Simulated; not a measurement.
# CsMn: a trial structure relaxed, part 4 of 4

Aim: relax CsMn from this start, nickel arsenide type (P6_3/mmc, No. 194), and see where it ends.

DFT PBE, scalar-relativistic, plane waves, PAW. Earlier steps stand in the parts before.

**5. Changed: ecutwfc 700 eV, accuracy medium**

input.yaml reads:

```yaml
crystal:
  lattice:
    - [3.9908287432, 0.0, 0.0]
    - [-1.9954143716, 3.4561590737, 0.0]
    - [0.0, 0.0, 12.3801751217]
  atoms:
    - { symbol: Cs, position: [0.0, 0.0, 0.0] }
    - { symbol: Cs, position: [0.0, 0.0, 0.5] }
    - { symbol: Mn, position: [0.3333333333, 0.6666666667, 0.25], spin: 4.97 }
    - { symbol: Mn, position: [0.6666666667, 0.3333333333, 0.75], spin: 4.97 }
basis:
  ecutwfc: "700 eV"
kpoints:
  mp_grid: { grid: [12, 12, 4] }
hamiltonian:
  xc: pbe
scf:
  occupations: { method: gaussian, width: 0.1 }
output:
  forces: true
  eigenvalues: true
  stress: true
magnetization:
  spin_polarized: true
accuracy: medium
```

The run is started by

```
> dft run input.yaml --threads 1 --pin off --max-ram 2560MiB --backend cpu --events-out ev --progress --plain --runs-dir out
```

Standard output:

```text
Warning: RAYON_NUM_THREADS=1 ignored (pool sized by the plan → 1); use --threads N
Engine: dft, x86_64-unknown-linux-gnu
Pseudopotentials: kind: paw
Pseudopotential: Cs, paw, valence charge 9, recommended cutoff 420 eV (normal), Cs.paw
Pseudopotential: Mn, paw, valence charge 15, recommended cutoff 420 eV (normal), Mn.paw
Functional definition: PBE
  parameter kappa = 0.804
  parameter beta = 0.06672455060314922
  exchange = pbe_x(kappa = kappa, mu = beta*pi^2/3)
  correlation = pbe_c(beta = beta)
Crystal: 4 atoms, lattice volume = 170.759 Å³
Basis set: ecut = 700 eV, 7163 PW (Γ), exchange–correlation on 72×72×216 points (8 copies of the dense FFT grid, shifted against one another)
Bands: 35, of which v1, the nominal top of the filled ones, is band 24 counted from 1 (23 counted from 0)
Symmetry: 24 space group operations
Space group: P63/mmc (ITA 194), of the structure as read, at distance tolerance 5.5e-5 Å
Magnetic group: BNS 194.263 (UNI 1493), of the structure as read, at distance tolerance 5.5e-5 Å
k-points: 57 of 576
Non-local potential: Cs, projectors of the file, l = 0: 3, l = 1: 2, l = 2: 2, l = 3: 2
Non-local potential: Mn, projectors of the file, l = 0: 3, l = 1: 2, l = 2: 3, l = 3: 1
PAW form: soft (Blöchl's): semilocal exchange-correlation on the pseudo side does not see the compensation charge
PAW one-centre angular grid: Cs, 194 points (default); XC on 64 Gauss nodes
PAW one-centre angular grid: Mn, 590 points (default); XC on 64 Gauss nodes
Initial density: superposition of atomic densities (chi_scale 0.1, normalization cell, long waves kept (reshape's long-wave potential 0.00 eV rms))
Starting moments: Σ|m| = 9.94 μB on 2 of 4 sites
Initial wavefunctions: pseudopotential atomic-orbital guess
Functional: x = pbe(κ = 0.804, μ = 0.2195149727645171), c = pbe(β = 0.06672455060314922)
SCF iter   1: F=—  HF=-19134.166495 eV  |F-HF|=—  |Δ(HF+E_count)|=         —  Δρ=1.91e-2 (↑1.91e-2 ↓8.51e-3)  dr2=3.42e0  dr2_m=8.56e-2  M=9.733 μB ∫|m|=10.017 μB  β_m=0.30  ethr=3.10e-3  ⟨swp⟩=7.9  Hψ=18530  notcnv=0
Mixer restart at iter 1: flushing history
preconditioner: auto → Kerker (q_TF=auto, 2.208 Å⁻¹)  [metal: Δε(μ)=0.006 eV  Ē_g=7.401 eV  σ=0.100 eV  W_gap=0.03  n_scr=38 (ndim 8)  ℏωp=15.0 eV  f_vac=0.000  D(μ)=4.52/eV (n_scr^D=38)]
spin=Collinear: Kerker preconditioning applied to the charge; magnetization (m = ρ↑ − ρ↓) channel mixes plain (no charge-response kernel on spin).
SCF iter   2: F=—  HF=-19133.663575 eV  |F-HF|=—  |Δ(HF+E_count)|=   5.03e-1  Δρ=8.23e-3 (↑8.23e-3 ↓6.55e-3)  dr2=1.66e0  dr2_m=9.68e-3  M=9.679 μB ∫|m|=10.036 μB  β_m=0.47  ethr=3.10e-3  ⟨swp⟩=2.7  Hψ=6721  notcnv=0  defer=155
SCF iter   3: F=—  HF=-19133.394511 eV  |F-HF|=—  |Δ(HF+E_count)|=   2.69e-1  Δρ=3.98e-3 (↑3.38e-3 ↓3.98e-3)  dr2=2.37e-1  dr2_m=3.01e-3  M=9.414 μB ∫|m|=9.956 μB  β_m=0.59  ethr=3.10e-3  ⟨swp⟩=2.4  Hψ=5814  notcnv=0  defer=157
SCF iter   4: F=—  HF=-19133.540134 eV  |F-HF|=—  |Δ(HF+E_count)|=   1.46e-1  Δρ=5.04e-3 (↑1.64e-3 ↓5.04e-3)  dr2=3.49e-2  dr2_m=1.34e-2  M=9.070 μB ∫|m|=9.818 μB  β_m=0.59  ethr=4.94e-4  ⟨swp⟩=2.6  Hψ=6624  notcnv=0  defer=159
SCF iter   5: F=—  HF=-19133.726014 eV  |F-HF|=—  |Δ(HF+E_count)|=   1.86e-1  Δρ=2.81e-3 (↑2.81e-3 ↓2.48e-3)  dr2=5.83e-3  dr2_m=1.01e-2  M=8.766 μB ∫|m|=9.687 μB  β_m=0.90  ethr=7.27e-5  ⟨swp⟩=2.3  Hψ=7800  notcnv=0  defer=163
SCF iter   6: F=—  HF=-19133.748868 eV  |F-HF|=—  |Δ(HF+E_count)|=   2.29e-2  Δρ=1.28e-3 (↑2.93e-4 ↓1.28e-3)  dr2=2.83e-3  dr2_m=8.71e-4  M=8.686 μB ∫|m|=9.664 μB  β_m=0.95  ethr=1.21e-5  ⟨swp⟩=2.5  Hψ=6945  notcnv=0  defer=154
SCF iter   7: F=—  HF=-19133.758674 eV  |F-HF|=—  |Δ(HF+E_count)|=   9.81e-3  Δρ=2.99e-4 (↑1.71e-4 ↓2.99e-4)  dr2=2.28e-4  dr2_m=4.89e-5  M=8.599 μB ∫|m|=9.626 μB  β_m=0.97  ethr=5.89e-6  ⟨swp⟩=2.2  Hψ=7494  notcnv=0  defer=169
SCF iter   8: F=—  HF=-19133.758905 eV  |F-HF|=—  |Δ(HF+E_count)|=   2.31e-4  Δρ=1.56e-4 (↑3.52e-5 ↓1.56e-4)  dr2=6.06e-5  dr2_m=8.14e-6  M=8.615 μB ∫|m|=9.632 μB  β_m=0.99  ethr=4.75e-7  ⟨swp⟩=2.0  Hψ=7104  notcnv=0  defer=168
SCF iter   9: F=—  HF=-19133.758949 eV  |F-HF|=—  |Δ(HF+E_count)|=   4.38e-5  Δρ=5.42e-5 (↑2.42e-5 ↓5.42e-5)  dr2=1.71e-5  dr2_m=5.26e-7  M=8.610 μB ∫|m|=9.631 μB  β_m=0.99  ethr=1.26e-7  ⟨swp⟩=2.0  Hψ=6707  notcnv=0  defer=169
SCF iter  10: F=—  HF=-19133.758953 eV  |F-HF|=—  |Δ(HF+E_count)|=   3.50e-6  Δρ=2.49e-5 (↑1.13e-5 ↓2.49e-5)  dr2=3.06e-6  dr2_m=1.64e-7  M=8.610 μB ∫|m|=9.631 μB  β_m=1.00  ethr=3.57e-8  ⟨swp⟩=2.0  Hψ=4966  notcnv=0  defer=168
SCF iter  11: F=—  HF=-19133.758953 eV  |F-HF|=—  |Δ(HF+E_count)|=   3.76e-7  Δρ=8.16e-6 (↑5.54e-6 ↓8.16e-6)  dr2=4.62e-7  dr2_m=2.22e-8  M=8.609 μB ∫|m|=9.631 μB  β_m=1.00  ethr=6.38e-9  ⟨swp⟩=2.5  Hψ=6545  notcnv=0  defer=168
SCF iter  12: F=—  HF=-19133.758953 eV  |F-HF|=—  |Δ(HF+E_count)|=   1.95e-7  Δρ=3.13e-6 (↑1.17e-6 ↓3.13e-6)  dr2=2.86e-8  dr2_m=3.53e-9  M=8.609 μB ∫|m|=9.631 μB  β_m=1.00  ethr=9.63e-10  ⟨swp⟩=2.4  Hψ=6690  notcnv=0  defer=168
SCF iter  13: F=-19133.758953 eV  HF=-19133.758953 eV  |F-HF|=1.57e-8  |Δ(HF+E_count)|=   3.05e-8  Δρ=2.53e-6 (↑6.36e-7 ↓2.53e-6)  dr2=2.26e-8  dr2_m=1.64e-9  M=8.609 μB ∫|m|=9.631 μB  ethr=5.96e-11  ⟨swp⟩=8.8  Hψ=16167  notcnv=0
SCF 1 converged in 13 iterations: F = -19133.758953 eV  dr2 = 2.26e-8
SCF converged after 13 iterations
Magnetization: 8.6094 μB (28.3047 up, 19.6953 down)
Absolute magnetization: 9.6308 μB (∫|ρ↑−ρ↓|, with the PAW one-centre terms)
Spin contamination: 0.5633 ħ² per cell (⟨S²⟩ above its minimum at these occupations)
Per-site moments (μB) at R_I (Å): [(-0.08518883905372254, 1.5916407881184826), (-0.08518883905372282, 1.5916407881184829), (4.545714388983314, 1.5916407881184829), (4.545714388983313, 1.5916407881184826)]
Free energy (F): -19133.758953 eV
Harris-Foulkes:  -19133.758953 eV  (|F-HF|=1.57e-8)
Internal energy: -19133.720306 eV  (E = F + TS)
E sigma→0 (E₀):  -19133.739629 eV
Entropy (-TS):   -0.038648 eV (-9.662 meV/atom)
Fermi energy:    6.284079 eV
--- Per-component energies (eV) ---
  E_band       = -856.407823
  E_kinetic    = 876.960201
  E_local      = -6390.559466  (includes V_loc(G=0)·N_el)
  E_nonlocal   = 569.155747
  E_hartree    = 2640.008250
  E_xc         = -565.140831
  E_vxc        = -529.408769  (∫ρ·V_xc dr)
  E_paw        = -12748.599631  (= ΣΔE_a)
  E_vpaw       = -662.558352  (= ΣTr[D̂ρ^β])
  E_aug_tail   = -0.000003  (compensation charges beyond the density's cutoff)
  E_ewald      = -3515.544573
  E_smearing   = -0.038648  (= −TS)
  E_closure    = 0.000000  (closes the sum)
  Σ components = -19133.758953   (vs F -19133.758953, Δ=0.00e0)
--- Forces (eV/Å), atoms counted from 1 ---
  atom   1  Cs     0.00000000    -0.00000000    -0.00000000
  atom   2  Cs     0.00000000    -0.00000000     0.00000000
  atom   3  Mn    -0.00000000     0.00000000     0.00000000
  atom   4  Mn    -0.00000000    -0.00000000     0.00000000
  max |Σ_I F_I| component: 1.85e-17 eV/Å
--- Stress (GPa, compression-positive) ---
        0.003111       0.000000       0.000000
        0.000000       0.003111       0.000000
        0.000000       0.000000      -0.000644
  P = ⅓ Tr σ = 0.0019 GPa (0.019 kbar)
--- Band table (eV; the first three rows and the last of 114) ---
  k-point 0 ↑: bands = ["-75.7630", "-75.7630", "-44.5357", "-44.5357", "-44.5357", "-44.5357", "-44.4738", "-44.4738", "-17.1706", "-17.1697", "-4.0651", "-3.9820", "-3.2912", "-3.2912", "-3.2907", "-3.2907", "2.1694", "2.7389", "3.0251", "3.0784", "3.0784", "3.0859", "3.0859", "3.1928", "3.1928", "3.2072", "3.2072", "3.4262", "5.2062", "6.9869", "7.7865", "8.2514", "9.7857", "9.7857", "9.9708"]
  k-point 1 ↑: bands = ["-75.7630", "-75.7630", "-44.5357", "-44.5357", "-44.5357", "-44.5357", "-44.4738", "-44.4738", "-17.1705", "-17.1699", "-4.0532", "-3.9945", "-3.2911", "-3.2911", "-3.2908", "-3.2908", "2.2583", "2.6773", "3.0413", "3.0795", "3.0795", "3.0848", "3.0848", "3.1950", "3.1950", "3.2052", "3.2052", "3.2825", "5.4901", "6.6810", "7.9306", "8.2180", "9.8114", "9.8114", "9.9422"]
  k-point 2 ↑: bands = ["-75.7630", "-75.7630", "-44.5357", "-44.5357", "-44.5357", "-44.5357", "-44.4738", "-44.4738", "-17.1702", "-17.1702", "-4.0242", "-4.0242", "-3.2910", "-3.2910", "-3.2910", "-3.2910", "2.4786", "2.4786", "3.0821", "3.0821", "3.0821", "3.0821", "3.1091", "3.1091", "3.2001", "3.2001", "3.2001", "3.2001", "6.0837", "6.0837", "8.1124", "8.1124", "9.8753", "9.8753", "9.8753"]
  k-point 56 ↓: bands = ["-71.2129", "-71.2129", "-40.0691", "-40.0691", "-40.0300", "-40.0300", "-40.0299", "-40.0299", "-16.9741", "-16.9741", "-4.4509", "-4.4509", "-4.4471", "-4.4471", "-3.6887", "-3.6887", "5.7384", "5.7384", "6.1168", "6.1168", "6.3424", "6.3424", "6.5970", "6.5970", "6.8413", "6.8413", "7.5364", "7.5364", "7.5804", "7.5804", "8.3208", "8.3208", "8.5307", "8.5307", "9.1829"]
```

Run time: 69 s. Hardware: 1 thread of Intel Xeon 6975P-C (Granite Rapids), shared host; peak memory 1.3 GiB.

```
    run     ending  energy change  pressure (GPa)  gap (eV)  abs. moment (μB)  force (eV/Å)  cycles     time
 step 4  converged              0             0.0      0.00              9.63          0.00       -  3.2 min
variant  converged  -2.2 meV/atom             0.0      0.00              9.63          0.00      13     69 s
```

Changing the cutoff and accuracy level moves the energy by -2.2 meV/atom.

**6. Results**

This closing draws on all 4 parts. Changes of volume or cell count from the first structure of part 1.

Formation energies count from the elements, computed with the same settings in runs not shown here.

```
                          quantity                                                                        value
                              cell  a = 3.991 Å, b = 3.991 Å, c = 12.380 Å, α = 90.00°, β = 90.00°, γ = 120.00°
                       space group                                                           P6_3/mmc (No. 194)
                            volume                                                                42.69 Å³/atom
                   gap on the mesh                                                                 none (metal)
formation energy from the elements                                                               +1.379 eV/atom
                    largest moment                                                                      4.55 μB
```

**Reading.** The space group stayed P6_3/mmc, and from the first guess the volume went from 26.96 to 42.69 Å³/atom. The formation energy of +1.38 eV/atom is positive, so the elements lie lower than this structure; another structure of the compound can lie lower.
